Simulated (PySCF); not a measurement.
# C₈H₆O₂: runs on many settings

Which settings matter for C₈H₆O₂ (`C=C(C)C#CC#CC(=O)O`)?

Programs: PySCF 2.14.0, with density-fitted response routines of our own. Each step states its level of theory. These are calculated values for one molecule, in the gas phase or a continuum, unless marked as measured. Atoms count from 0, in the outputs and in this text.

## (1) The molecule as given

16 atoms, charge 0, multiplicity 1; geometry from: GFN2-xTB.

Bonds of the start (Å): C0–C1 1.33, C1–C2 1.50, C1–C3 1.41, C3–C4 1.21, C4–C5 1.35, C5–C6 1.21, C6–C7 1.43, C7–O8 1.20, C7–O9 1.34, C0–H10 1.08, C0–H11 1.08, C2–H12 1.09, C2–H13 1.09, C2–H14 1.09, O9–H15 0.97.

## (2) TDDFT and polarisability: wB97X/def2-SVPD

The job: settings as JSON, then the geometry in Å.

```
{"job": {"kind": "uv", "xc": "wB97X", "basis": "def2-SVPD", "nstates": 25, "ntriplets": 0, "tda": true}, "charge": 0, "multiplicity": 1}
C      3.069581    -0.827577    -0.344934
C      2.281707     0.140698     0.125583
C      2.795334     1.389463     0.779411
C      0.880599     0.030700     0.026127
C     -0.328397    -0.048554    -0.049860
C     -1.669515    -0.155317    -0.144303
C     -2.872548    -0.277188    -0.242776
C     -4.297229    -0.357040    -0.325702
O     -5.058355     0.484789     0.078895
O     -4.698513    -1.495849    -0.915399
H      4.141877    -0.759774    -0.277386
H      2.663634    -1.711087    -0.807022
H      2.411299     1.465231     1.796044
H      3.881733     1.384532     0.809699
H      2.457957     2.268247     0.230854
H     -5.666762    -1.522331    -0.955401
```

Method: TDA wB97X/def2-SVPD, vertical, gas phase, core orbitals frozen in the response.

Launch:

```console
$ OMP_NUM_THREADS=1 python probes_run.py task.json out
```

This one command runs all jobs of the session in turn.

Standard output:

```text
coarse grid: 14584 points
cycle   1  E = -458.0542453625  dE =  2.198e+00  |g| = 9.519e-01  |ddm| = 1.601e+01
cycle   2  E = -457.9934755337  dE =  6.077e-02  |g| = 1.200e+00  |ddm| = 5.587e+00
cycle   3  E = -458.2445821346  dE = -2.511e-01  |g| = 1.539e-01  |ddm| = 3.524e+00
cycle   4  E = -458.2485264495  dE = -3.944e-03  |g| = 7.672e-02  |ddm| = 7.325e-01
cycle   5  E = -458.2497525735  dE = -1.226e-03  |g| = 1.218e-02  |ddm| = 2.876e-01
cycle   6  E = -458.2498094119  dE = -5.684e-05  |g| = 3.662e-03  |ddm| = 8.677e-02
cycle   7  E = -458.2498171957  dE = -7.784e-06  |g| = 1.602e-03  |ddm| = 3.209e-02
final grid: 144312 points
cycle   8  E = -458.3365193627  dE = -8.232e-05  |g| = 6.514e-03  |ddm| = 7.679e-01
cycle   9  E = -458.3365203084  dE = -9.457e-07  |g| = 6.807e-03  |ddm| = 5.418e-02
cycle  10  E = -458.3365286884  dE = -8.380e-06  |g| = 9.445e-04  |ddm| = 1.786e-02
cycle  11  E = -458.3365289278  dE = -2.394e-07  |g| = 5.988e-04  |ddm| = 7.277e-03
cycle  12  E = -458.3365290447  dE = -1.170e-07  |g| = 1.735e-04  |ddm| = 1.743e-03
cycle  13  E = -458.3365290699  dE = -2.522e-08  |g| = 6.945e-05  |ddm| = 1.305e-03
cycle  14  E = -458.3365290780  dE = -8.024e-09  |g| = 4.519e-05  |ddm| = 5.948e-04
cycle  15  E = -458.3365290799  dE = -1.921e-09  |g| = 1.963e-05  |ddm| = 2.462e-04
cycle  16  E = -458.3365290804  dE = -5.119e-10  |g| = 8.287e-06  |ddm| = 1.402e-04
converged SCF energy = -458.3365290804

Static polarisability (au): isotropic 122.331, principal 61.250 88.641 217.104

Singlet excitations
state   eV       nm        f      main configurations
  1   3.8651    320.8   0.00002   H-1->L 0.93
  2   4.3443    285.4   0.25765   H->L 0.64, H-1->L+1 0.27
  3   4.8364    256.4   0.00008   H->L+1 0.89
  4   5.2920    234.3   0.00007   H-2->L 0.66, H-2->L+2 0.17, H-1->L+2 0.08
  5   6.3366    195.7   0.00008   H-5->L 0.46, H-1->L+2 0.36
  6   6.4977    190.8   0.75692   H-3->L 0.41, H->L 0.17, H-1->L+1 0.14
  7   7.1014    174.6   0.61934   H->L+2 0.34, H-6->L 0.13, H-1->L+1 0.09
  8   7.1502    173.4   0.00028   H-3->L+1 0.46, H->L+3 0.20, H-6->L+1 0.14
  9   7.2256    171.6   0.00033   H->L+3 0.59, H-3->L+1 0.17
 10   7.4555    166.3   0.60674   H->L+2 0.32, H-4->L 0.17, H-3->L 0.15
 11   7.6332    162.4   0.40756   H-4->L 0.38, H-6->L 0.10, H-1->L+1 0.09
 12   7.6471    162.1   0.01041   H-1->L+3 0.69, H-1->L+5 0.22
 13   7.7209    160.6   0.00006   H-1->L+2 0.48, H-5->L 0.34
 14   7.9709    155.5   0.00047   H-7->L 0.60, H-7->L+2 0.22
 15   8.0555    153.9   0.00175   H->L+5 0.41, H->L+4 0.32, H-3->L+3 0.16
 16   8.1611    151.9   1.02406   H-6->L 0.23, H-3->L 0.17, H-1->L+1 0.15
 17   8.4249    147.2   0.04569   H-2->L+1 0.47, H-4->L 0.11
 18   8.4801    146.2   0.00318   H-6->L+1 0.53, H-3->L+1 0.17, H-4->L+1 0.09
 19   8.5567    144.9   0.01626   H-1->L+4 0.42, H-1->L+7 0.09, H-2->L+1 0.09
 20   8.7377    141.9   0.04228   H->L+7 0.23, H->L+5 0.11, H->L+6 0.10
 21   8.7869    141.1   0.00580   H-9->L 0.17, H-1->L+8 0.14, H-8->L 0.11
 22   8.8770    139.7   0.00424   H->L+6 0.64, H->L+9 0.08
 23   8.8787    139.6   0.00091   H-9->L 0.38, H-8->L 0.20, H-9->L+2 0.12
 24   8.9430    138.6   0.00293   H-4->L+1 0.51, H-4->L+4 0.15
 25   8.9573    138.4   0.00014   H-1->L+8 0.21, H-8->L 0.20, H-9->L 0.10
```

It took 71 s on 1 thread of Arm Neoverse V1, shared host; peak memory 1.2 GiB.

Frontier orbitals and where they lie:

```csv
orbital,eV,atoms
HOMO−3,-11.42,"C1 19 %, C0 15 %, C5 14 %"
HOMO−2,-11.39,"O8 63 %, O9 12 %, C7 9 %"
HOMO−1,-9.85,"C3 22 %, C6 22 %, C4 19 %"
HOMO,-9.31,"C0 19 %, C4 17 %, C3 15 %"
LUMO,-0.48,"C5 14 %, C6 13 %, C3 13 %"
LUMO+1,1.08,"C6 22 %, C3 20 %, C5 19 %"
LUMO+2,1.84,"C1 18 %, C0 18 %, C7 14 %"
```

With each of the 25 states as a Gaussian band of 0.4 eV half-width at 1/e, the curve within the window shown has maxima at 285 nm (ε 10,000), 188 nm (ε 34,000), 167 nm (ε 52,000), 153 nm (ε 48,000) L/(mol cm). Beyond the last state computed it falls off for lack of states. The curve at chosen wavelengths:

(nm, ε (L/mol/cm)): (134, 608), (144, 15745), (154, 48065), (163, 49315), (173, 45444), (183, 33378), (193, 31179), (203, 12015), (212, 2233), (222, 174), (232, 31), (242, 236), (252, 1306), (261, 3703), (271, 7456), (281, 10127), (291, 9997), (301, 7619), (310, 4982), (320, 2640), (330, 1217), (340, 502), (350, 189), (359, 74), (369, 25), (379, 8)

Further results of this job:

```csv
property,computed
dipole moment (D),3.17
polarisability (Å³),18.13
HOMO–LUMO gap (eV),8.83
−ε(HOMO) (eV),9.31
```

## (3) Indirect couplings: PBE0/pcSseg-1 in chloroform

Same as in step 2 but for these lines:

```diff
@@ -1,2 +1,2 @@
-{"job": {"kind": "uv", "xc": "wB97X", "basis": "def2-SVPD", "nstates": 25, "ntriplets": 0, "tda": true}, "charge": 0, "multiplicity": 1}
+{"job": {"kind": "j", "xc": "PBE0", "basis": "pcSseg-1", "solvent": "chloroform"}, "charge": 0, "multiplicity": 1}
 C      3.069581    -0.827577    -0.344934
```

Method: PBE0/pcSseg-1 indirect spin-spin coupling, non-relativistic, IEF-PCM chloroform.

Standard output:

```text
coarse grid: 14584 points
cycle   1  E = -457.9630979441  dE =  1.877e+00  |g| = 9.399e-01  |ddm| = 4.468e+00
cycle   2  E = -457.6716144379  dE =  2.915e-01  |g| = 1.571e+00  |ddm| = 2.496e+00
cycle   3  E = -458.1136321510  dE = -4.420e-01  |g| = 2.865e-01  |ddm| = 1.761e+00
cycle   4  E = -458.1283613436  dE = -1.473e-02  |g| = 8.674e-02  |ddm| = 2.705e-01
cycle   5  E = -458.1296068555  dE = -1.246e-03  |g| = 2.282e-02  |ddm| = 7.656e-02
cycle   6  E = -458.1297133203  dE = -1.065e-04  |g| = 1.020e-02  |ddm| = 2.616e-02
cycle   7  E = -458.1297388898  dE = -2.557e-05  |g| = 3.363e-03  |ddm| = 1.027e-02
cycle   8  E = -458.1297414494  dE = -2.560e-06  |g| = 7.501e-04  |ddm| = 2.891e-03
final grid: 144312 points
cycle   9  E = -458.2114395506  dE = -2.658e-05  |g| = 1.138e-02  |ddm| = 1.143e-01
cycle  10  E = -458.2114080493  dE =  3.150e-05  |g| = 1.755e-02  |ddm| = 2.740e-02
cycle  11  E = -458.2114639658  dE = -5.592e-05  |g| = 2.615e-03  |ddm| = 1.662e-02
cycle  12  E = -458.2114652480  dE = -1.282e-06  |g| = 4.790e-04  |ddm| = 2.171e-03
cycle  13  E = -458.2114652871  dE = -3.910e-08  |g| = 1.278e-04  |ddm| = 4.040e-04
cycle  14  E = -458.2114652897  dE = -2.564e-09  |g| = 6.503e-05  |ddm| = 1.453e-04
cycle  15  E = -458.2114652907  dE = -1.034e-09  |g| = 2.274e-05  |ddm| = 6.871e-05
cycle  16  E = -458.2114652909  dE = -1.306e-10  |g| = 3.669e-06  |ddm| = 2.085e-05
converged SCF energy = -458.2114652909

Indirect spin-spin couplings (Hz)
  i      j    bonds     total        FC       PSO       DSO        SD
  0 C   10 H    1    170.057   169.267     0.207     0.582         -
  0 C   11 H    1    166.904   166.106     0.212     0.586         -
  0 C   12 H    3      9.199     9.371     0.241    -0.413         -
  0 C   13 H    3      4.648     5.015    -0.364    -0.002         -
  0 C   14 H    3      9.169     9.341     0.242    -0.414         -
  1 C   10 H    2     -5.577    -3.803    -1.355    -0.419         -
  1 C   11 H    2     -6.584    -4.880    -1.269    -0.435         -
  1 C   12 H    2    -10.107   -10.131     0.110    -0.086         -
  1 C   13 H    2     -3.995    -3.703    -0.179    -0.113         -
  1 C   14 H    2    -10.049   -10.072     0.111    -0.088         -
  2 C   10 H    3      5.553     5.700    -0.098    -0.050         -
  2 C   11 H    3      8.565     8.721     0.364    -0.519         -
  2 C   12 H    1    142.865   140.968     1.261     0.636         -
  2 C   13 H    1    143.064   141.229     1.200     0.635         -
  2 C   14 H    1    142.994   141.100     1.258     0.636         -
  3 C   10 H    3     14.041    14.050     0.472    -0.481         -
  3 C   11 H    3      9.739     9.576     0.060     0.103         -
  3 C   12 H    3      4.242     4.243    -0.066     0.066         -
  3 C   13 H    3      7.568     7.577     0.415    -0.424         -
  3 C   14 H    3      4.236     4.236    -0.066     0.066         -
  3 C   15 H    6      0.513     0.495     0.238    -0.220         -
  4 C   10 H    4     -1.231    -1.090     0.224    -0.365         -
  4 C   11 H    4     -3.076    -2.851    -0.158    -0.067         -
  4 C   12 H    4     -2.129    -2.127     0.082    -0.084         -
  4 C   13 H    4      1.544     1.517     0.374    -0.347         -
  4 C   14 H    4     -2.119    -2.117     0.082    -0.084         -
  4 C   15 H    5     -0.579    -0.525     0.241    -0.295         -
  5 C   10 H    5      1.943     1.962     0.183    -0.203         -
  5 C   11 H    5      2.399     2.381     0.053    -0.034         -
  5 C   12 H    5      1.547     1.556     0.040    -0.049         -
  5 C   13 H    5     -0.596    -0.565     0.166    -0.197         -
  5 C   14 H    5      1.541     1.549     0.040    -0.049         -
  5 C   15 H    4      1.727     1.668     0.593    -0.534         -
  6 C   10 H    6     -1.601    -1.510     0.065    -0.155         -
  6 C   11 H    6     -2.067    -1.938    -0.078    -0.052         -
  6 C   12 H    6     -1.235    -1.267     0.097    -0.065         -
  6 C   13 H    6      0.546     0.526     0.174    -0.154         -
  6 C   14 H    6     -1.229    -1.261     0.097    -0.065         -
  6 C   15 H    3      7.947     8.113     0.595    -0.762         -
  7 C   10 H    7      0.494     0.514     0.070    -0.090         -
  7 C   11 H    7      0.627     0.637     0.005    -0.015         -
  7 C   12 H    7      0.399     0.411     0.010    -0.022         -
  7 C   13 H    7     -0.168    -0.150     0.071    -0.089         -
  7 C   14 H    7      0.397     0.409     0.010    -0.022         -
  7 C   15 H    2     -2.486    -0.969    -1.010    -0.507         -
  8 O   10 H    8      0.280     0.282    -0.062     0.059         -
  8 O   11 H    8      0.299     0.324    -0.068     0.043         -
  8 O   12 H    8      0.231     0.203     0.011     0.017         -
  8 O   14 H    8      0.230     0.202     0.011     0.017         -
  8 O   15 H    3      2.703     0.145     2.508     0.050         -
  9 O   15 H    1    -84.687   -75.501    -8.832    -0.354         -
 10 H   11 H    2     -3.986    -3.826     3.409    -3.568         -
 10 H   12 H    4     -3.499    -3.258     1.008    -1.248         -
 10 H   13 H    4     -0.168    -0.338    -1.281     1.450         -
 10 H   14 H    4     -3.480    -3.239     1.011    -1.252         -
 11 H   12 H    4     -3.304    -2.997     1.445    -1.752         -
 11 H   13 H    4     -0.192     0.165     1.382    -1.739         -
 11 H   14 H    4     -3.292    -2.985     1.447    -1.754         -
 12 H   13 H    2    -13.813   -13.650     2.573    -2.735         -
 12 H   14 H    2    -18.116   -18.044     2.529    -2.601         -
 13 H   14 H    2    -13.782   -13.619     2.575    -2.738         -
```

Run time: 31 s. Hardware: 1 thread of Arm Neoverse V1, shared host; peak memory 1 GiB.

The basis is not made for couplings: without tight functions at the nuclei these values are rough.

A choice of the couplings up to four bonds, sorted by the number of bonds, with means over like pairs; isotopes 13C, 1H, 17O:

```csv
pair,bonds,J (Hz),Fermi contact (Hz),dihedral (°)
C0–H10,1,170.1,169.3,–
C0–H11,1,166.9,166.1,–
C2–H12,1,143.0,141.1,–
O9–H15,1,-84.7,-75.5,–
H12–H13,2,-15.2,-15.1,–
C1–H12,2,-8.1,-8.0,–
C1–H11,2,-6.6,-4.9,–
C1–H10,2,-5.6,-3.8,–
H10–H11,2,-4.0,-3.8,–
C7–H15,2,-2.5,-1.0,–
C3–H10,3,14.0,14.1,180
C3–H11,3,9.7,9.6,0
C2–H11,3,8.6,8.7,180
C6–H15,3,7.9,8.1,180
C0–H12,3,7.7,7.9,–
C2–H10,3,5.6,5.7,0
C3–H12,3,5.3,5.4,–
O8–H15,3,2.7,0.1,0
C4–H11,4,-3.1,-2.9,–
H10–H12,4,-2.4,-2.3,–
H11–H12,4,-2.3,-1.9,–
C5–H15,4,1.7,1.7,–
C4–H10,4,-1.2,-1.1,–
```

The spin-dipole term was not solved, so all couplings lack that part.

The response was solved for the nuclei of H alone, so couplings that need other nuclei can be missing.

Quadrupole couplings from the field gradients of the same density:

```csv
atom,isotope,eQq/h (MHz),η
O9,17O,-9.631,0.47
O8,17O,9.495,0.06
```

(Part 1 of 2 ends here.)
